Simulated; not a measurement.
A first try at an atomisation energy of C₂H₄Ge, SMILES [CH]1=[CH][GeH2]1, using the Python package of the program (0.2.0).

`tae_c2h4ge.py`
```python
# -*- coding: utf-8 -*-
"""Atomisation energy of C2H4Ge at the given geometry."""

from collections import Counter

import dft as az


def energy_of(molecule, charge=0, unpaired=0):
    calc = (
        molecule.calculation()
        .basis(gaussian="cc-pVDZ")
        .functional("b3lyp")
    )
    if charge:
        calc = calc.charge(charge)
    if unpaired:
        calc = calc.spin("collinear", total=unpaired)
    report = calc.run(threads=1, pin="off").report
    if report["published_state_doubts"]:
        print("  doubts:", report["published_state_doubts"])
    return report["free_energy_ev"]

c2h4ge = (
    az.Crystal.molecule()
    .atom("C", [-1.41217, -1.12456, -0.31029])
    .atom("C", [0.24906, 0.19105, -2.05051])
    .atom("Ge", [0.93654, 0.67973, 1.23738])
    .atom("H", [-3.03845, -2.18128, -0.13058])
    .atom("H", [0.78933, 0.56937, -4.02374])
    .atom("H", [-0.20409, 3.01048, 2.61251])
    .atom("H", [2.79562, -1.27328, 2.57887])
)

# Hund ground states
unpaired = {"C": 2, "Ge": 2, "H": 1}
counts = Counter(site.symbol for site in c2h4ge.cartesian_sites)
atom_energy = {s: energy_of(az.Crystal.molecule().atom(s, (0, 0, 0)), 0, unpaired[s]) for s in counts}
whole = energy_of(c2h4ge, 0, 0)
for s, e in atom_energy.items():
    print(f"{s:2s} x{counts[s]}  {e:14.5f} eV")
print(f"C2H4Ge: {whole:.5f} eV")
split = sum(counts[s] * e for s, e in atom_energy.items()) - whole
print(f"atomisation energy (no zero-point term): {96.485332 * split:.1f} kJ/mol, {split / sum(counts.values()):.3f} eV an atom")
```

```console
$ python tae_c2h4ge.py
C  x2     -1030.00471 eV
Ge x1    -56516.33989 eV
H  x4       -13.63992 eV
C2H4Ge: -58632.26950 eV
atomisation energy (no zero-point term): 131.3 kJ/mol, 0.194 eV an atom
```

No error stopped it. What is wrong with the input all the same?

The fault: lengths in bohr are read as angstrom. The correction:

```diff
--- before
+++ after
@@ -25,9 +25,9 @@
     az.Crystal.molecule()
-    .atom("C", [-1.41217, -1.12456, -0.31029])
-    .atom("C", [0.24906, 0.19105, -2.05051])
-    .atom("Ge", [0.93654, 0.67973, 1.23738])
-    .atom("H", [-3.03845, -2.18128, -0.13058])
-    .atom("H", [0.78933, 0.56937, -4.02374])
-    .atom("H", [-0.20409, 3.01048, 2.61251])
-    .atom("H", [2.79562, -1.27328, 2.57887])
+    .atom("C", [-0.7473, -0.5951, -0.1642])
+    .atom("C", [0.1318, 0.1011, -1.0851])
+    .atom("Ge", [0.4956, 0.3597, 0.6548])
+    .atom("H", [-1.6079, -1.1543, -0.0691])
+    .atom("H", [0.4177, 0.3013, -2.1293])
+    .atom("H", [-0.108, 1.5931, 1.3825])
+    .atom("H", [1.4794, -0.6738, 1.3647])
 )
```

After the fix:

```console
$ python tae_c2h4ge.py
C  x2     -1030.00471 eV
Ge x1    -56516.33989 eV
H  x4       -13.63992 eV
C2H4Ge: -58653.85323 eV
atomisation energy (no zero-point term): 2213.8 kJ/mol, 3.278 eV an atom
```

Reading the output:
- Total energies depend on the basis set; only differences at equal settings carry meaning.
- The geometry is a force-field or estimated start, not a minimum of this method, and the basis set is short of its limit. All parts are taken at fixed geometry, without zero-point energy.
- b3lyp holds the VWN-RPA fit, as in Gaussian; the form of ORCA and Turbomole is b3lyp5.
- The whole script took 5.1 s on 1 thread of Intel(R) Xeon(R) Processor @ 2.30GHz, on a shared host, peak memory 0.24 GiB.
